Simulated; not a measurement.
**AlAsH4 (triplet): trial inputs and their diagnosis at a displaced geometry (v2)**

1 input is run for AlAsH4 (triplet) as typed; the log has to tell whether the result can be used and what must change.

The runs use an electronic-structure code, Gaussian basis; the settings change from run to run.

25 further runs of the same task are left out: 1 for a known fault of the program, 13 that didn't finish, 11 set aside as unsound or not needed.

### Step 1. What is computed

The geometry is a PBE0/def2-TZVP stationary point (not a proven minimum) with its atoms shifted at random (size 0.100 Å). No spin-orbit coupling is included. The filled d shell of As may be among the frozen orbitals whatever the setting's name suggests; the logs give the count.

6 atoms, charge 0, spin multiplicity 3.

Atoms are counted from 1 here; the program's logs count them from 0.

Bond lengths: Al1–As2 2.577 Å, Al1–H3 1.702 Å, Al1–H4 1.675 Å, As2–H5 1.458 Å, As2–H6 1.376 Å. Angles: As2–Al1–H3 65.9°, As2–Al1–H4 106.2°, H3–Al1–H4 113.3°, Al1–As2–H5 108.4°, Al1–As2–H6 119.1°, H5–As2–H6 96.8°.

### Step 2. Input 1

in.yaml

```yaml
crystal:
  periodic: [false, false, false]
  atoms:
    - {symbol: Al, position_ang: [0.176418, 0.088969, 1.874527]}
    - {symbol: As, position_ang: [-0.030529, -0.042396, -0.691095]}
    - {symbol: H, position_ang: [-1.061609, 1.059715, 1.226399]}
    - {symbol: H, position_ang: [-0.373200, -1.380121, 2.462590]}
    - {symbol: H, position_ang: [0.258882, 1.275788, -1.243527]}
    - {symbol: H, position_ang: [-1.277335, -0.185623, -1.254625]}
basis:
  gaussian: {orbitals: cc-pVDZ}
correlation: {method: sc_nevpt2, electrons: outside_noble_gas, active_space: {window: {electrons: 4, orbitals: 4}}}
accuracy: high
scf: {lower_state_search: off}
magnetization: {spin_polarized: true, initial_magnetization: 2}
```

Launch:

```bash
$ dft run in.yaml --threads 1 --pin off --events-out ev --progress --plain --max-ram 2393MiB
```

What it wrote:

```text
Error: invalid value for `correlation.active_space`: it starts from restricted Hartree–Fock orbitals; set hamiltonian.xc: hf without magnetization.spin_polarized
```

Run time: 0.03 s. Hardware: 1 thread of Arm Neoverse V2, shared host.

**Diagnosis.** The run was refused. An active space is asked on unrestricted orbitals. Cure: drop spin_polarized: true.

### Step 3. How the runs ended

```
input                level    ended                                              cause    time
    1  NEVPT2(4,4)/cc-pVDZ  refused  an active space is asked on unrestricted orbitals  0.03 s
```

1 refused.
